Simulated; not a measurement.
# NaHg2: properties of a relaxed candidate

This session takes a relaxed cell of NaHg2 and sets out to see whether it has a gap, which orbitals make up the states near it and how charge is shared, tighten the relaxation and compute its phonons.

Computed with an electronic-structure code (DFT PBE, scalar-relativistic, plane waves, PAW, unless a step's input says otherwise).

2 further runs of the same task are left out: 1 that didn't finish, 1 set aside as unsound or not needed.

### Step 1. The structure to begin with

The structure is trigonal, space group P-3m1 (No. 164). The conventional cell has a = 3.548 Å, b = 3.548 Å, c = 7.478 Å, α = 90.00°, β = 90.00°, γ = 120.00°. Na (site symmetry -3m) has 6 Hg at 3.21 Å and 6 Na at 3.55 Å as nearest neighbours. Around Hg (site symmetry 3m) lie 3 Na at 3.21 Å and 9 Hg at 3.27 to 3.55 Å.

Coordinates:

```
Na Hg
1.0
     3.54808    0.00000    0.00000
    -1.77404    3.07273    0.00000
     0.00000    0.00000    7.47765
Na Hg
1 2
Direct
  0.00000 0.00000 0.00000
  0.33333 0.66667 0.67021
  0.66667 0.33333 0.32979
```

It is the end of an earlier relaxation with the same method, from a generated guess; it needn't be the stable form of this composition. At a tolerance of 0.05 Å it has space group P-3m1 (No. 164); it has 27.17 Å³/atom, an uncorrected energy of -0.16 eV/atom over the elements.

### Step 2. Bands, states and charges

The input, input.yaml:

```yaml
crystal:
  lattice:
    - [3.5480794459, 0.0, 0.0]
    - [-1.774039723, 3.0727269348, 0.0]
    - [0.0, 0.0, 7.4776485704]
  atoms:
    - { symbol: Na, position: [0.0, 0.0, 0.0] }
    - { symbol: Hg, position: [0.3333333333, 0.6666666667, 0.6702112506] }
    - { symbol: Hg, position: [0.6666666667, 0.3333333333, 0.3297887494] }
basis:
  ecutwfc: 420
kpoints:
  mp_grid: { grid: [18, 18, 6] }
  band_path:
    path:
      - [[0.0, 0.0, 0.0], [0.5, 0.0, 0.0], [0.33333333, 0.33333333, 0.0], [0.0, 0.0, 0.0], [0.0, 0.0, 0.5], [0.5, 0.0, 0.5], [0.33333333, 0.33333333, 0.5], [0.0, 0.0, 0.5]]
      - [[0.5, 0.0, 0.5], [0.5, 0.0, 0.0]]
      - [[0.33333333, 0.33333333, 0.5], [0.33333333, 0.33333333, 0.0]]
    npoints: 14
hamiltonian:
  xc: pbe
scf:
  occupations: { method: gaussian, width: 0.1 }
  n_extra_bands: 7
output:
  forces: true
  stress: true
  eigenvalues: true
  populations: true
  dos: { projected: true, de: 0.02, nscf_kmesh: { grid: [22, 22, 8] } }
  bader: true
```

On the command line:

```sh
$ dft run input.yaml --threads 1 --pin off --max-ram 2048MiB --backend cpu --events-out ev --progress --plain --runs-dir out
```

The log of the run:

```text
Warning: RAYON_NUM_THREADS=1 ignored (pool sized by the plan → 1); use --threads N
scf.n_extra_bands = 7 over 25 filled bands (N_el = 49.0): the run solves 32 bands
Engine: dft, aarch64-unknown-linux-gnu
Pseudopotentials: kind: paw
Pseudopotential: Na, paw, valence charge 9, recommended cutoff 420 eV (normal), Na.paw
Pseudopotential: Hg, paw, valence charge 20, recommended cutoff 420 eV (normal), Hg.paw
Functional definition: PBE
  parameter kappa = 0.804
  parameter beta = 0.06672455060314922
  exchange = pbe_x(kappa = kappa, mu = beta*pi^2/3)
  correlation = pbe_c(beta = beta)
Crystal: 3 atoms, lattice volume = 81.523 Å³
Basis set: ecut = 420 eV, 1555 PW (Γ), exchange–correlation on 48×48×100 points (8 copies of the dense FFT grid, shifted against one another)
Bands: 32, of which v1, the nominal top of the filled ones, is band 25 counted from 1 (24 counted from 0)
Symmetry: 12 space group operations
Space group: P-3m1 (ITA 164), of the structure as read, at distance tolerance 4.3e-5 Å
k-points: 202 of 1944
Non-local potential: Na, projectors of the file, l = 0: 3, l = 1: 2, l = 2: 1
Non-local potential: Hg, projectors of the file, l = 0: 3, l = 1: 2, l = 2: 2, l = 3: 1
PAW form: soft (Blöchl's): semilocal exchange-correlation on the pseudo side does not see the compensation charge
PAW one-centre angular grid: Na, 110 points (default); XC on 64 Gauss nodes
PAW one-centre angular grid: Hg, 590 points (default); XC on 64 Gauss nodes
Initial density: superposition of atomic densities (neutral atoms: chi_scale 0, normalization atom), corrected by the library's trained network
Initial wavefunctions: pseudopotential atomic-orbital guess
Functional: x = pbe(κ = 0.804, μ = 0.2195149727645171), c = pbe(β = 0.06672455060314922)
SCF iter   1: F=—  HF=-29113.794947 eV  |F-HF|=—  |Δ(HF+E_count)|=         —  Δρ=1.96e-3  dr2=1.43e-2  ethr=1.77e-3  ⟨swp⟩=6.4  Hψ=25919  notcnv=0  defer=56
preconditioner: auto → LDOS  [metal: Δε(μ)=0.008 eV  Ē_g=11.354 eV  σ=0.100 eV  W_gap=0.05  n_scr=22 (ndim 8)  ℏωp=20.6 eV  f_vac=0.033  D(μ)=1.18/eV (n_scr^D=2)  β→1.0]
SCF iter   2: F=—  HF=-29113.794430 eV  |F-HF|=—  |Δ(HF+E_count)|=   5.18e-4  Δρ=1.76e-3  dr2=3.73e-3  ethr=2.92e-5  ⟨swp⟩=2.0  Hψ=10476  notcnv=0  defer=75
SCF iter   3: F=—  HF=-29113.793671 eV  |F-HF|=—  |Δ(HF+E_count)|=   7.59e-4  Δρ=5.99e-4  dr2=8.69e-4  ethr=7.60e-6  ⟨swp⟩=2.0  Hψ=8903  notcnv=0  defer=75
SCF iter   4: F=—  HF=-29113.793543 eV  |F-HF|=—  |Δ(HF+E_count)|=   1.28e-4  Δρ=1.53e-4  dr2=7.55e-5  ethr=1.77e-6  ⟨swp⟩=2.4  Hψ=8484  notcnv=0  defer=75
SCF iter   5: F=—  HF=-29113.793559 eV  |F-HF|=—  |Δ(HF+E_count)|=   1.56e-5  Δρ=4.26e-5  dr2=2.36e-6  ethr=1.54e-7  ⟨swp⟩=2.2  Hψ=8916  notcnv=0  defer=75
SCF iter   6: F=-29113.793558 eV  HF=-29113.793558 eV  |F-HF|=4.18e-8  |Δ(HF+E_count)|=   1.25e-7  Δρ=8.39e-6  dr2=8.33e-8  ethr=2.04e-10  ⟨swp⟩=7.7  Hψ=35492  notcnv=0
SCF 1 converged in 6 iterations: F = -29113.793558 eV  dr2 = 8.33e-8
NSCF: frozen V_eff on 129 k-points
NSCF: frozen V_eff on 380 k-points
SCF converged after 6 iterations
Free energy (F): -29113.793558 eV
Harris-Foulkes:  -29113.793558 eV  (|F-HF|=4.18e-8)
Internal energy: -29113.787369 eV  (E = F + TS)
E sigma→0 (E₀):  -29113.790464 eV
Entropy (-TS):   -0.006189 eV (-2.063 meV/atom)
Fermi energy:    9.512184 eV
--- Per-component energies (eV) ---
  E_band       = -1164.012615
  E_kinetic    = 1329.618807
  E_local      = -7524.089743  (includes V_loc(G=0)·N_el)
  E_nonlocal   = 259.366971
  E_hartree    = 3136.104273
  E_xc         = -480.070605
  E_vxc        = -574.804437  (∫ρ·V_xc dr)
  E_paw        = -20153.209874  (= ΣΔE_a)
  E_vpaw       = -926.312404  (= ΣTr[D̂ρ^β])
  E_aug_tail   = 0.001835  (compensation charges beyond the density's cutoff)
  E_ewald      = -5681.509033
  E_smearing   = -0.006189  (= −TS)
  E_closure    = -0.000000  (closes the sum)
  Σ components = -29113.793558   (vs F -29113.793558, Δ=0.00e0)
--- Forces (eV/Å), atoms counted from 1 ---
  atom   1  Na    -0.00000000     0.00000000     0.00000000
  atom   2  Hg     0.00000000    -0.00000000    -0.00010061
  atom   3  Hg     0.00000000     0.00000000     0.00010061
  max |Σ_I F_I| component: 4.12e-32 eV/Å
--- Stress (GPa, compression-positive) ---
       -0.002390      -0.000000      -0.000000
       -0.000000      -0.002390       0.000000
       -0.000000       0.000000      -0.030544
  P = ⅓ Tr σ = -0.0118 GPa (-0.118 kbar)
--- Band table (eV; the first three rows and the last of 202) ---
  k-point 0: bands = ["-105.4734", "-105.4730", "-53.9411", "-53.9281", "-53.8991", "-53.8991", "-53.8959", "-53.8959", "-43.3613", "-15.2713", "-15.2713", "-15.2701", "1.8314", "1.9980", "2.4365", "2.4365", "2.4871", "2.4878", "2.4878", "2.8149", "2.8149", "3.0713", "3.0713", "4.8971", "7.1719", "15.0068", "15.3639", "18.6607", "18.6607", "20.3183", "20.3183", "20.6168"]
  k-point 1: bands = ["-105.4734", "-105.4730", "-53.9411", "-53.9281", "-53.8991", "-53.8991", "-53.8959", "-53.8959", "-43.3613", "-15.2713", "-15.2713", "-15.2701", "1.8666", "1.9980", "2.4369", "2.4369", "2.4875", "2.4875", "2.4986", "2.8158", "2.8158", "3.0702", "3.0702", "4.6231", "7.6368", "13.3962", "17.0567", "18.7276", "18.7276", "20.1631", "20.1631", "20.6123"]
  k-point 2: bands = ["-105.4734", "-105.4730", "-53.9411", "-53.9281", "-53.8991", "-53.8991", "-53.8959", "-53.8959", "-43.3613", "-15.2713", "-15.2713", "-15.2701", "1.9416", "1.9981", "2.4376", "2.4376", "2.4868", "2.4868", "2.5324", "2.8177", "2.8177", "3.0680", "3.0680", "4.1904", "8.6485", "11.7749", "18.8643", "18.9083", "18.9083", "19.8280", "19.8280", "20.6021"]
  k-point 201: bands = ["-105.4731", "-105.4731", "-53.9345", "-53.9345", "-53.9045", "-53.9016", "-53.9016", "-53.8998", "-43.3583", "-15.3044", "-15.3044", "-15.2616", "2.1522", "2.2131", "2.2131", "2.6105", "2.6503", "2.6503", "2.7497", "2.9667", "3.0316", "3.0316", "7.3284", "7.3284", "10.2808", "10.2808", "10.2928", "11.7191", "15.1369", "15.1369", "15.8080", "15.8080"]
--- Löwdin populations: 3 sites ---
  site symbol       q [e]
     0     Na      8.8711
     1     Hg     19.7452
     2     Hg     19.7452
  spilling = 0.013033 (of n_electrons = 49.000000)
--- Bader charges: 3 sites ---
  site symbol  charge [e]  shift [e]
     0     Na      0.7422     0.0000
     1     Hg     -0.3711     0.0000
     2     Hg     -0.3711     0.0000
  estimated error of the sums over rays = 3.5e-4 e
```

It took 63 s on 1 thread of Arm Neoverse V2, shared host; peak memory 0.81 GiB.

Site by site:

```tsv
atom	Löwdin electrons	Bader charge (e)	Bader volume (Å³)
Na1	8.87	+0.74	11.6
Hg2	19.75	-0.37	35.0
Hg3	19.75	-0.37	35.0
```

The Löwdin counts miss 0.64 of the 49 electrons, which the atomic orbitals do not span, so they are no charges.

bands.tsv at the labelled points (eV, zero at the Fermi level; the bands nearest the Fermi level):

```
point  band 22  band 23  band 24  band 25  band 26  band 27  band 28  band 29
    Γ    -6.44    -6.44    -4.62    -2.34     5.50     5.85     9.15     9.15
    M    -6.31    -3.17    -2.55    -0.42     0.43     1.71     3.32     5.45
    K    -6.48    -2.27    -2.27     0.48     1.67     1.67     2.90     3.05
    Γ    -6.44    -6.44    -4.62    -2.34     5.50     5.85     9.15     9.15
    A    -6.45    -6.45    -5.51     0.00     1.21     9.55     9.55    10.10
    L    -6.31    -3.03    -2.44    -1.02    -0.27     3.99     4.28     5.54
    H    -6.48    -2.18    -2.18     0.77     0.77     0.78     2.21     5.62
    A    -6.45    -6.45    -5.51     0.00     1.21     9.55     9.55    10.10
    L    -6.31    -3.03    -2.44    -1.02    -0.27     3.99     4.28     5.54
    M    -6.31    -3.17    -2.55    -0.42     0.43     1.71     3.32     5.45
    H    -6.48    -2.18    -2.18     0.77     0.77     0.78     2.21     5.62
    K    -6.48    -2.27    -2.27     0.48     1.67     1.67     2.90     3.05
```

States per cell in windows of 1 eV, from dos.tsv and pdos.tsv (zero at the Fermi level):

```
from  to  total  Na 3s  Hg 6s  Hg 5d
  -7  -6  11.97   0.05   0.21  11.69
  -6  -5   0.47   0.06   0.31   0.09
  -5  -4   0.82   0.13   0.58   0.09
  -4  -3   0.99   0.11   0.76   0.07
  -3  -2   1.19   0.10   0.99   0.05
  -2  -1   0.21   0.09   0.08   0.00
  -1   0   0.79   0.25   0.09   0.01
   0   1   1.45   0.37   0.13   0.01
   1   2   1.18   0.15   0.09   0.01
   2   3   1.24   0.17   0.10   0.01
   3   4   1.41   0.11   0.05   0.00
   4   5   1.60   0.08   0.03   0.00
   5   6   1.65   0.06   0.02   0.00
```

A further 33 or so states lie below the table's range.

### Step 3. Variant: occupations.method methfessel_paxton, occupations.width 0.025, preconditioner ldos

The input, input.yaml:

```yaml
crystal:
  lattice:
    - [3.5480794459, 0.0, 0.0]
    - [-1.774039723, 3.0727269348, 0.0]
    - [0.0, 0.0, 7.4776485704]
  atoms:
    - { symbol: Na, position: [0.0, 0.0, 0.0] }
    - { symbol: Hg, position: [0.3333333333, 0.6666666667, 0.6702112506] }
    - { symbol: Hg, position: [0.6666666667, 0.3333333333, 0.3297887494] }
basis:
  ecutwfc: 420
kpoints:
  mp_grid: { grid: [18, 18, 6] }
hamiltonian:
  xc: pbe
scf:
  occupations: { method: methfessel_paxton, width: 0.025 }
  mixing: { preconditioner: ldos }
output:
  forces: true
  eigenvalues: true
  stress: true
```

On the command line:

```sh
$ dft run input.yaml --threads 1 --pin off --max-ram 2048MiB --backend cpu --events-out ev --progress --plain --runs-dir out
```

The log of the run (excerpt; [...] marks lines left out):

```text
Warning: RAYON_NUM_THREADS=1 ignored (pool sized by the plan → 1); use --threads N
[...]
Pseudopotentials: kind: paw
Pseudopotential: Na, paw, valence charge 9, recommended cutoff 420 eV (normal), Na.paw
Pseudopotential: Hg, paw, valence charge 20, recommended cutoff 420 eV (normal), Hg.paw
Functional definition: PBE
[...]
Crystal: 3 atoms, lattice volume = 81.523 Å³
[...]
Fermi energy:    9.497761 eV
[...]
--- Forces (eV/Å), atoms counted from 1 ---
  atom   1  Na     0.00000000     0.00000000     0.00000000
  atom   2  Hg     0.00000000     0.00000000     0.00506883
  atom   3  Hg     0.00000000     0.00000000    -0.00506883
[...]
--- Stress (GPa, compression-positive) ---
       -0.014226       0.000000      -0.000000
       -0.000000      -0.014226       0.000000
       -0.000000       0.000000       0.005964
  P = ⅓ Tr σ = -0.0075 GPa (-0.075 kbar)
--- Band table (eV; the first three rows and the last of 202) ---
[...]
```

Wall time 17 s (1 thread of Arm Neoverse V2, shared host); peak memory 0.56 GiB.

```tsv
run	ending	energy change	pressure (GPa)	gap (eV)	force (eV/Å)	cycles	time
step 2	converged	0	0.0	0.00	0.00	6	63 s
variant	converged	0.0 meV/atom (σ→0)	0.0	0.00	0.01	7	17 s
```

Changing the smearing and mixing hardly moves the energy: 0.0 meV/atom.

[end of part 1 of 3]
